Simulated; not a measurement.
C3H10O2Si, SMILES CC(C)O[SiH2]O, a comparison of dispersion corrections

Computed with the program's Python interface.

Typed at the interpreter:
```pycon
>>> import dft as az
>>> BASIS = "def2-SVP"
>>> geometry_ang = [
...     ("C", (-0.9451, -0.1455, -1.529)),
...     ("C", (-0.6116, -0.265, -0.0441)),
...     ("C", (-1.7254, 0.3455, 0.802)),
...     ("O", (0.5852, 0.4667, 0.2238)),
...     ("Si", (2.0051, -0.3468, 0.503)),
...     ("O", (3.1969, 0.7719, 0.7477)),
...     ("H", (-1.8833, -0.6561, -1.7671)),
...     ("H", (-1.0302, 0.9048, -1.8293)),
...     ("H", (-0.1488, -0.5839, -2.1399)),
...     ("H", (-0.518, -1.3264, 0.224)),
...     ("H", (-1.8486, 1.4117, 0.5813)),
...     ("H", (-1.4794, 0.271, 1.8669)),
...     ("H", (-2.6796, -0.1616, 0.6293)),
...     ("H", (1.8603, -1.1942, 1.706)),
...     ("H", (2.3359, -1.1809, -0.6723)),
...     ("H", (2.8866, 1.6888, 0.6978)),
... ]
>>> geometry = az.Crystal.molecule()
>>> for symbol, xyz in geometry_ang:
...     geometry = geometry.atom(symbol, xyz)
...
>>> base = geometry.calculation().basis(gaussian=BASIS)
>>> for name in ["blyp", "pbe"]:
...     for correction in ("d3bj", "d4"):
...         r = base.functional(name, dispersion=correction).run(threads=1, backend="cpu").report
...         print(f"{name:8s} {correction:5s} total {r['free_energy_ev']:.5f} eV, of which dispersion {1000 * r['dispersion']['energy']['ev']:.2f} meV")
...
blyp     d3bj  total -15237.31666 eV, of which dispersion -695.08 meV
blyp     d4    total -15237.33720 eV, of which dispersion -715.62 meV
pbe      d3bj  total -15226.95188 eV, of which dispersion -334.97 meV
pbe      d4    total -15226.94267 eV, of which dispersion -325.76 meV
```

Notes:
- Total energies depend on the basis set; only differences at equal settings carry meaning.
- The geometry is a force-field or estimated start, not a minimum of this method, and the basis set is short of its limit. D4 holds the three-body term, and d3bj doesn't.
- It ran for 20 s on 1 thread of Arm Neoverse V2, on a shared host, peak memory 0.24 GiB.
